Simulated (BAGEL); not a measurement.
# GeSiH5F (SMILES F[SiH2][GeH3]) at HF/6-31G(d) (density fitting with qzvpp-jkfit, spherical functions)

Aim: the vertical ionisation energy of GeSiH5F at HF/6-31G* (density fitting with qzvpp-jkfit, spherical functions), from 2 runs. 

The results are computed with BAGEL 1.2.2.

2 further runs of the same task are left out: 2 that didn't finish. Runs told in other sessions of the task aren't counted.

## 1. The structure to begin with

The species is GeSiH5F (8 atoms), meant as a singlet with charge 0. SMILES: `F[SiH2][GeH3]`. Geometry: relaxed at PBE0-D4/def2-TZVP.

Bond lengths: F1–Si2 1.606 Å, Si2–Ge3 2.380 Å, Si2–H4 1.485 Å, Si2–H5 1.486 Å, Ge3–H6 1.536 Å, Ge3–H7 1.539 Å, Ge3–H8 1.536 Å. Some angles: F1–Si2–Ge3 109.6°, F1–Si2–H4 107.7°, F1–Si2–H5 107.7°, Ge3–Si2–H4 111.2°, Ge3–Si2–H5 111.2°, Si2–Ge3–H6 110.9°, Si2–Ge3–H7 108.9°, Si2–Ge3–H8 110.9°, H4–Si2–H5 109.2°, H6–Ge3–H7 108.5°.

## 2. The energy at HF/6-31G(d) (density fitting with qzvpp-jkfit, spherical functions)

Contents of job.json:

```json
{ "bagel": [

{
  "title": "molecule",
  "basis": "6-31gs.json",
  "df_basis": "qzvpp-jkfit",
  "angstrom": "true",
  "geometry": [
    { "atom": "F", "xyz": [      -1.938100,       1.112400,      -0.414200 ] },
    { "atom": "Si", "xyz": [      -0.486300,       0.615800,      -0.887500 ] },
    { "atom": "Ge", "xyz": [       0.536200,      -0.636700,       0.858900 ] },
    { "atom": "H", "xyz": [      -0.666700,      -0.210900,      -2.108300 ] },
    { "atom": "H", "xyz": [       0.315100,       1.819700,      -1.226800 ] },
    { "atom": "H", "xyz": [       0.716700,       0.223700,       2.118800 ] },
    { "atom": "H", "xyz": [       1.922000,      -1.110700,       0.387600 ] },
    { "atom": "H", "xyz": [      -0.306700,      -1.870500,       1.215900 ] }
  ]
},

{ "title": "hf" },

{ "title": "print", "file": "orbitals.molden", "orbitals": "true" }

]}
```

The basis set 6-31G* is read from a file made from the Basis Set Exchange's data (not shown).

Run with:

```sh
$ BAGEL_NUM_THREADS=1 BAGEL job.json > job.out
```

Output:

```text
* using 1 threads per process

  ===============================================================
  ===============================================================

  *** Geometry ***

  { "atom" : "F", "xyz" : [     -3.662478,      2.102131,     -0.782725 ] },
  { "atom" : "Si", "xyz" : [     -0.918974,      1.163693,     -1.677132 ] },
  { "atom" : "Ge", "xyz" : [      1.013271,     -1.203189,      1.623086 ] },
  { "atom" : "H", "xyz" : [     -1.259880,     -0.398543,     -3.984110 ] },
  { "atom" : "H", "xyz" : [      0.595453,      3.438735,     -2.318316 ] },
  { "atom" : "H", "xyz" : [      1.354367,      0.422732,      4.003952 ] },
  { "atom" : "H", "xyz" : [      3.632054,     -2.098919,      0.732458 ] },
  { "atom" : "H", "xyz" : [     -0.579579,     -3.534733,      2.297718 ] },

  Number of auxiliary basis functions:      561

  Since a DF basis is specified, we compute 2- and 3-index integrals:
    o Being stored without compression. Storage requirement is 0.025 GB

  Number of basis functions:       74
  Number of electrons      :       60

    * METHOD: MOLECULE                             0.34

  *** RHF ***

  === Nuclear Repulsion ===
   256.9068552721

      * DIIS with orbital gradients will be used.

  === RHF iteration (6-31gs.json) ===
      0      -2466.25083869          0.01633175           0.09
      1      -2466.34015676          0.01024003           0.08
      2      -2466.38253036          0.00119418           0.09
      3      -2466.38360621          0.00013734           0.08
      4      -2466.38362267          0.00003764           0.09
      5      -2466.38362382          0.00001306           0.09
      6      -2466.38362389          0.00000454           0.09
      7      -2466.38362391          0.00000086           0.08
      8      -2466.38362391          0.00000029           0.09
      9      -2466.38362391          0.00000011           0.09
     10      -2466.38362391          0.00000003           0.09
     11      -2466.38362391          0.00000001           0.09
    * SCF iteration converged.

    * Permanent dipole moment:
           (   -0.512268,     0.188208,     0.137420) a.u.

    * METHOD: HF                                   1.30

    * METHOD: PRINT                                0.01

  ===============================================================
```

Run time: 1.8 s. Hardware: 1 thread of Arm Neoverse V1, shared host; peak memory 0.13 GiB.

## 3. The doublet cation

Contents of calc.json:

```json
{ "bagel": [

{
  "title": "molecule",
  "basis": "6-31gs.json",
  "df_basis": "qzvpp-jkfit",
  "angstrom": true,
  "geometry": [
    { "atom": "F", "xyz": [   -1.938100,    1.112400,   -0.414200 ] },
    { "atom": "Si", "xyz": [   -0.486300,    0.615800,   -0.887500 ] },
    { "atom": "Ge", "xyz": [    0.536200,   -0.636700,    0.858900 ] },
    { "atom": "H", "xyz": [   -0.666700,   -0.210900,   -2.108300 ] },
    { "atom": "H", "xyz": [    0.315100,    1.819700,   -1.226800 ] },
    { "atom": "H", "xyz": [    0.716700,    0.223700,    2.118800 ] },
    { "atom": "H", "xyz": [    1.922000,   -1.110700,    0.387600 ] },
    { "atom": "H", "xyz": [   -0.306700,   -1.870500,    1.215900 ] }
  ]
},
{ "title": "uhf", "charge": 1, "nopen": 1 },
{ "title": "print", "file": "orbitals.molden", "orbitals": true }

]}
```

The basis set 6-31G* is read from a file made from the Basis Set Exchange's data (not shown).

Run with:

```sh
$ BAGEL_NUM_THREADS=1 BAGEL calc.json > calc.out
```

Output:

```text
* using 1 threads per process

  ===============================================================
  ===============================================================

  *** Geometry ***

  { "atom" : "F", "xyz" : [     -3.662478,      2.102131,     -0.782725 ] },
  { "atom" : "Si", "xyz" : [     -0.918974,      1.163693,     -1.677132 ] },
  { "atom" : "Ge", "xyz" : [      1.013271,     -1.203189,      1.623086 ] },
  { "atom" : "H", "xyz" : [     -1.259880,     -0.398543,     -3.984110 ] },
  { "atom" : "H", "xyz" : [      0.595453,      3.438735,     -2.318316 ] },
  { "atom" : "H", "xyz" : [      1.354367,      0.422732,      4.003952 ] },
  { "atom" : "H", "xyz" : [      3.632054,     -2.098919,      0.732458 ] },
  { "atom" : "H", "xyz" : [     -0.579579,     -3.534733,      2.297718 ] },

  Number of auxiliary basis functions:      561

  Since a DF basis is specified, we compute 2- and 3-index integrals:
    o Being stored without compression. Storage requirement is 0.025 GB

  Number of basis functions:       74
  Number of electrons      :       60

    * METHOD: MOLECULE                             0.34

  *** Open-shell HF ***

  === Nuclear Repulsion ===
   256.9068552721

      * DIIS with orbital gradients will be used.

  === UHF iteration (6-31gs.json) ===
      0      -2465.82961651          0.03578786           0.19
      1      -2465.95253876          0.02483438           0.18
      2      -2465.98963802          0.01608230           0.18
      3      -2466.01587343          0.00108059           0.18
      4      -2466.01634686          0.00037530           0.17
      5      -2466.01641403          0.00013823           0.17
      6      -2466.01642927          0.00004110           0.18
      7      -2466.01643160          0.00002454           0.18
      8      -2466.01643250          0.00001709           0.18
      9      -2466.01643318          0.00000845           0.18
     10      -2466.01643335          0.00000455           0.18
     11      -2466.01643339          0.00000222           0.18
     12      -2466.01643340          0.00000106           0.18
     13      -2466.01643341          0.00000048           0.18
     14      -2466.01643341          0.00000023           0.18
     15      -2466.01643341          0.00000014           0.17
     16      -2466.01643341          0.00000008           0.18
     17      -2466.01643341          0.00000006           0.17
     18      -2466.01643341          0.00000004           0.18
     19      -2466.01643341          0.00000003           0.18
     20      -2466.01643341          0.00000002           0.18
     21      -2466.01643341          0.00000001           0.18
     22      -2466.01643341          0.00000001           0.18
    * SCF iteration converged.

    * S^2 (UHF) is 0.7576

    * Permanent dipole moment:
           (   -0.896724,     0.254108,     0.413801) a.u.

    * METHOD: UHF                                  4.37

    * METHOD: PRINT                                0.01

  ===============================================================
```

Run time: 5.1 s. Hardware: 1 thread of Arm Neoverse V1, shared host; peak memory 0.13 GiB.

## 4. What came out

Level: HF/6-31G* (density fitting with qzvpp-jkfit, spherical functions).

```
                                          quantity           value
                     singlet GeSiH5F: total energy  -2466.38362 Eh
                    singlet GeSiH5F: dipole moment          1.43 D
                      singlet GeSiH5F: HOMO energy       -10.99 eV
                      singlet GeSiH5F: LUMO energy         3.01 eV
                    singlet GeSiH5F: HOMO–LUMO gap        14.00 eV
                      doublet cation: total energy  -2466.01643 Eh
                              doublet cation: ⟨S²⟩           0.758
vertical ionisation energy (to the doublet cation)        9.992 eV
```

What this shows: Removing an electron at fixed nuclei costs 9.99 eV (230 kcal/mol). −ε(HOMO) before ionisation, 10.99 eV, is 1.00 eV above this ionisation energy.
